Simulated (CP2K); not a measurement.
# AlB2NH4O (SMILES N[B]1[AlH][B]1O): GFN1-xTB, part 2 of 2

CP2K 2026.2. Earlier steps stand in the parts before.

### 3 The triplet, same level

The input, molecule.inp:

```
&GLOBAL
   PROJECT_NAME molecule
   RUN_TYPE ENERGY_FORCE
   PRINT_LEVEL MEDIUM
&END GLOBAL
&FORCE_EVAL
   METHOD QS
   &DFT
      CHARGE 0
      MULTIPLICITY 3
      UNRESTRICTED_KOHN_SHAM T
      &QS
         METHOD XTB
         EPS_DEFAULT 1.0E-10
         &XTB
            GFN_TYPE 1
            CHECK_ATOMIC_CHARGES F
         &END XTB
      &END QS
      &POISSON
         PERIODIC NONE
         POISSON_SOLVER ANALYTIC
      &END POISSON
      &SCF
         SCF_GUESS ATOMIC
         EPS_SCF 1.0E-07
         MAX_SCF 50
         &OT ON
            MINIMIZER CG
            PRECONDITIONER FULL_ALL
         &END OT
         &OUTER_SCF
            EPS_SCF 1.0E-07
            MAX_SCF 5
         &END OUTER_SCF
      &END SCF
      &PRINT
         &MOMENTS
            PERIODIC F
            REFERENCE COM
            MAX_MOMENT 1
         &END MOMENTS
         &MO_CUBES
            NLUMO 1
            NHOMO -1
            WRITE_CUBE F
         &END MO_CUBES
         &HIRSHFELD OFF
         &END HIRSHFELD
      &END PRINT
   &END DFT
   &SUBSYS
      &CELL
         ABC [angstrom] 19.5 20.7 20.4
         PERIODIC NONE
      &END CELL
      &COORD
         N     10.649145    11.535390     8.935280
         B      9.592125    11.486530     9.875510
         Al     9.120675     9.610720    10.683580
         B      9.396405    11.537740    11.433880
         O      8.531555    11.913950    12.424080
         H     11.506205    12.040220     9.097410
         H     10.565735    11.246990     7.975920
         H      8.752345     8.011720    10.757120
         H      7.993795    12.688280    12.258640
      &END COORD
   &END SUBSYS
   &PRINT
      &FORCES ON
      &END FORCES
   &END PRINT
&END FORCE_EVAL
```

Command:

```sh
$ OMP_NUM_THREADS=1 cp2k.psmp molecule.inp > molecule.out
```

Output:

```text
CP2K| version string:                                       CP2K version 2026.2
 CP2K| Input file name                                              molecule.inp

 GLOBAL| Basis set file name                                           BASIS_SET
 GLOBAL| Potential file name                                           POTENTIAL
 GLOBAL| Coordinate file name                                      __STD_INPUT__
 GLOBAL| Method name                                                        CP2K
 GLOBAL| Project name                                                   molecule
 GLOBAL| Run type                                                   ENERGY_FORCE
 GLOBAL| FFT library                                                       FFTW3
 GLOBAL| Diagonalization library                                       ScaLAPACK
 GLOBAL| Global print level                                               MEDIUM
 GLOBAL| Total number of message passing processes                             1
 GLOBAL| Number of threads for this process                                    1
 GLOBAL| CPU model name                                                  UNKNOWN

 CELL| Volume [angstrom^3]:                                          8234.460000
 CELL| Vector a [angstrom]:      19.500     0.000     0.000   |a| =    19.500000
 CELL| Vector b [angstrom]:       0.000    20.700     0.000   |b| =    20.700000
 CELL| Vector c [angstrom]:       0.000     0.000    20.400   |c| =    20.400000
 CELL| Angle (b,c), alpha [degree]:                                    90.000000
 CELL| Angle (a,c), beta  [degree]:                                    90.000000
 CELL| Angle (a,b), gamma [degree]:                                    90.000000
 CELL| Numerically orthorhombic:                                             YES
 CELL| Periodicity                                                          NONE

 GENERATE|  Preliminary Number of Bonds generated:                             0
 GENERATE|  Achieved consistency in connectivity generation.

 xTB| Parameter file                                             xTB1_parameters
 xTB| Basis expansion STO-NG                                                   6
 xTB| Basis expansion STO-NG for Hydrogen                                      4
 xTB| Repulsive pair potential accuracy                               0.1000E-09
 xTB| Repulsive enhancement factor                                      0.000000
 xTB| Halogen interaction potential                                            T
 xTB| Halogen interaction potential cutoff radius                         20.000
 xTB| Nonbonded interactions                                                   F
 xTB| vdW potential type:                                              DFTD3(BJ)
 xTB| D3 Dispersion: Parameter                                         dftd3.dat
 xTB| Huckel constants ks kp kd                        1.850     2.250     2.000
 xTB| Huckel constants ksp k2sh                                  2.080     2.850
 xTB| Mataga-Nishimoto exponent                                            2.000
 xTB| Repulsion potential exponent                                         1.500
 xTB| Coordination number scaling kcn(s) kcn(p) kc     0.006    -0.003    -0.005
 xTB| Electronegativity scaling                                           -0.007
 xTB| Halogen potential scaling kxr kx2                          1.300     0.440
 xTB| SCC mixer:                                                       AUTO
 xTB| tblite accuracy:                                                 1.000E+00
 xTB| tblite SCC mixer damping:                                            0.400
 xTB| tblite SCC mixer iterations:                                           250
 xTB| tblite SCC mixer memory:                                               250
 xTB| tblite SCC mixer solver:                                         GVD
 xTB| tblite SCC mixer omega0:                                         1.000E-02
 xTB| tblite SCC mixer min weight:                                     1.000E+00
 xTB| tblite SCC mixer max weight:                                     1.000E+05
 xTB| tblite SCC mixer weight factor:                                  1.000E-02

 vdW POTENTIAL|                                                   Pair Potential
 vdW POTENTIAL|          DFT-D3 (Version 3.1)
 vdW POTENTIAL|          Potential Form: S. Grimme et al, JCP 132: 154104 (2010)
 vdW POTENTIAL|          BJ Damping: S. Grimme et al, JCC 32: 1456 (2011)
 vdW POTENTIAL|          Cutoff Radius [Bohr]:                             15.00
 vdW POTENTIAL|          s6 Scaling Factor:                               1.0000
 vdW POTENTIAL|          a1 Damping Factor:                               0.6300
 vdW POTENTIAL|          s8 Scaling Factor:                               2.4000
 vdW POTENTIAL|          a2 Damping Factor:                               5.0000
 vdW POTENTIAL|          Cutoff for CN calculation:                   0.1000E-05

 ATOMIC KIND INFORMATION

  1. Atomic kind: N                                     Number of atoms:       1

     Orbital Basis Set                                           Nitrogen_STO-6G

       Number of orbital shell sets:                                           2
       Number of orbital shells:                                               2
       Number of primitive Cartesian functions:                               12
       Number of Cartesian basis functions:                                    4
       Number of spherical basis functions:                                    4
       Norm type:                                                              2

[... 138 lines left out ...]
 SCF WAVEFUNCTION OPTIMIZATION

  ----------------------------------- OT ---------------------------------------
  Minimizer      : CG                  : conjugate gradient
  Preconditioner : FULL_ALL            : diagonalization, state selective
  Precond_solver : DEFAULT
  Line search    : 2PNT                : 2 energies, one gradient
  stepsize       :    0.15000000                  energy_gap     :    0.08000000
  eps_taylor     :   0.10000E-15                  max_taylor     :             4
  ----------------------------------- OT ---------------------------------------

  Step     Update method      Time    Convergence         Total energy    Change
  ------------------------------------------------------------------------------
     1 OT CG       0.15E+00    0.0     0.03449881       -13.9160268606 -1.39E+01
     - OT LS       0.19E+00    0.0                      -14.0009267499
     2 OT CG       0.19E+00    0.0     0.00920468       -14.0030881828 -8.71E-02
[... 41 lines of this table left out ...]
    23 OT CG       0.32E+00    0.0     0.00000008       -14.0113031253 -2.19E-12

  *** SCF run converged in    23 steps ***

  Core Hamiltonian energy:                                    -14.20544308112023
  Repulsive potential energy:                                   0.13945074628239
  Electronic energy:                                            0.05640964646659
  DFTB3 3rd order energy:                                       0.00072947782943
  Dispersion energy:                                           -0.00244991475294
  Correction for halogen bonding:                               0.00000000000000

  Total energy:                                               -14.01130312529475

  outer SCF iter =    1 RMS gradient =   0.81E-07 energy =        -14.0113031253
  outer SCF loop converged in   1 iterations or   45 steps

 MULLIKEN POPULATION ANALYSIS

 # Atom  Element  Kind  Atomic population (alpha,beta)   Net charge  Spin moment
      1   N          1           2.768305     2.667008    -0.435313     0.101297
      2   B          2           1.772712     1.214158     0.013130     0.558554
      4   B          2           1.709698     1.081828     0.208474     0.627870
[... 5 lines of this table left out ...]
      9   H          5           0.336973     0.312165     0.350862     0.024809
 # Total charge and spin        13.000000    11.000000     0.000000

 TB_DIPOLE| Dipole type                                             non-periodic
 TB_DIPOLE| Ref. Point [Bohr]      17.74813091      20.68859893      20.19060113
 TB_DIPOLE| Moment [a.u.]           0.34147235       1.17485961      -0.69003927
 TB_DIPOLE| Moment [Debye]          0.86793605       2.98619498      -1.75390470
 TB_DIPOLE| Derivative [a.u.]       0.00000000       0.00000000       0.00000000

 -------------------------------------------------------------------------------
 ----                             MULTIGRID INFO                            ----
 -------------------------------------------------------------------------------
 total grid count     :          4970              cutoff [a.u.]            1.00

 PW_GRID| Information for grid number                                          2
 PW_GRID| Cutoff [a.u.]                                                      1.0
 PW_GRID| spherical cutoff:                                                   NO
 PW_GRID|   Bounds   1             -9       8                Points:          18
 PW_GRID|   Bounds   2             -9       8                Points:          18
 PW_GRID|   Bounds   3             -9       8                Points:          18
 PW_GRID| Volume element (a.u.^3)   9.528         Volume (a.u.^3)     55568.8912
 PW_GRID| Grid span                                                    FULLSPACE

 POISSON| Solver                                                        ANALYTIC
 POISSON| Periodicity                                                       NONE

  Eigenvalues of the occupied subspace spin            1
 ---------------------------------------------
      -0.77358354     -0.75720152     -0.63287703     -0.57756054
      -0.56322987     -0.55710389     -0.54161848     -0.50000074
      -0.46570222     -0.44236186     -0.36265772     -0.34694612
      -0.20175650
 Fermi Energy [eV] :   -5.490074

  Eigenvalues of the occupied subspace spin            2
 ---------------------------------------------
      -0.77358354     -0.75720152     -0.63287703     -0.57756054
      -0.56322987     -0.55710389     -0.54161848     -0.50000074
      -0.46570222     -0.44236186     -0.36265772
 Fermi Energy [eV] :   -9.868418

 ENERGY| Total FORCE_EVAL ( QS ) energy [hartree]            -14.011303125295610

 FORCES| Atomic forces [hartree/bohr]
 FORCES|   Atom     x               y               z               |f|
 FORCES|      1  1.00456686E-02  2.16638827E-03  4.47968334E-03   1.12105423E-02
 FORCES|      2 -5.60980488E-03  4.14319078E-02 -6.15538046E-03   4.22606389E-02
 FORCES|      3 -1.17312708E-02 -4.83794259E-02 -1.69718699E-02   5.25950181E-02
[... 6 lines of this table left out ...]
 FORCES| Sum     1.93421668E-16  6.93889390E-17  1.50053581E-16
 FORCES| Total atomic force                                       2.54446150E-16

 MEMORY| Estimated peak process memory [MiB]                                 154

 -------------------------------------------------------------------------------
 ----                             MULTIGRID INFO                            ----
 -------------------------------------------------------------------------------
 total grid count     :         11155              cutoff [a.u.]            1.00

 -------------------------------------------------------------------------------
 -                                                                             -
 -                                T I M I N G                                  -
 -                                                                             -
 -------------------------------------------------------------------------------
 SUBROUTINE                       CALLS  ASD         SELF TIME        TOTAL TIME
                                MAXIMUM       AVERAGE  MAXIMUM  AVERAGE  MAXIMUM
 CP2K                                 1  1.0    0.005    0.005    0.606    0.606
 qs_forces                            1  2.0    0.000    0.000    0.522    0.522
 qs_energies                          1  3.0    0.000    0.000    0.520    0.520
 scf_env_do_scf                       1  4.0    0.000    0.000    0.507    0.507
 scf_env_do_scf_inner_loop           45  5.0    0.002    0.002    0.495    0.495
 qs_scf_new_mos                      45  6.0    0.000    0.000    0.466    0.466
 qs_scf_loop_do_ot                   45  7.0    0.000    0.000    0.466    0.466
 ot_scf_mini                         45  8.0    0.001    0.001    0.436    0.436
 dbcsr_multiply_generic            1420 10.9    0.026    0.026    0.413    0.413
 ot_mini                             45  9.0    0.000    0.000    0.220    0.220
 qs_ot_get_derivative                46 10.0    0.000    0.000    0.182    0.182
 make_m2s                          2840 11.9    0.011    0.011    0.165    0.165
 qs_ot_get_p                         92  9.0    0.000    0.000    0.140    0.140
 multiply_cannon                   1420 11.9    0.073    0.073    0.123    0.123
 qs_ot_get_derivative_diag           40 11.0    0.001    0.001    0.119    0.119
 -------------------------------------------------------------------------------

 -------------------------------------------------------------------------------
```

It took 0.85 s on 1 thread of Arm Neoverse V1, shared host.

### 4 Outcome

The summary covers parts 1 to 2.

Level: GFN1-xTB.

```
                                          quantity         value
                             singlet: total energy  -14.15359 Eh
singlet: dipole moment (from atomic charges alone)        2.39 D
                              singlet: HOMO energy      -9.28 eV
                              singlet: LUMO energy      -5.50 eV
                            singlet: HOMO–LUMO gap       3.79 eV
                        singlet: dispersion energy  -6.43 kJ/mol
                 singlet: largest force on an atom    1.855 eV/Å
                             triplet: total energy  -14.01130 Eh
triplet: dipole moment (from atomic charges alone)        3.57 D
       triplet: HOMO energy (highest over α and β)      -5.49 eV
                        triplet: dispersion energy  -6.43 kJ/mol
                 triplet: largest force on an atom    3.229 eV/Å
  vertical energy of the triplet above the singlet      3.872 eV
```

In words: The method runs without spin polarisation, so open shells lack the exchange term that lowers high spin: such gaps come out too high and can have the wrong sign. The largest force (singlet) is 1.86 eV/Å: the shape isn't a stationary point for this species at this level. At this shape the triplet lies 3.87 eV (374 kJ/mol) above the singlet. The dipole (singlet) comes from point charges on the atoms alone, without atomic dipoles, so it is partial. The dipole (triplet) comes from point charges on the atoms alone, without atomic dipoles, so it is partial.
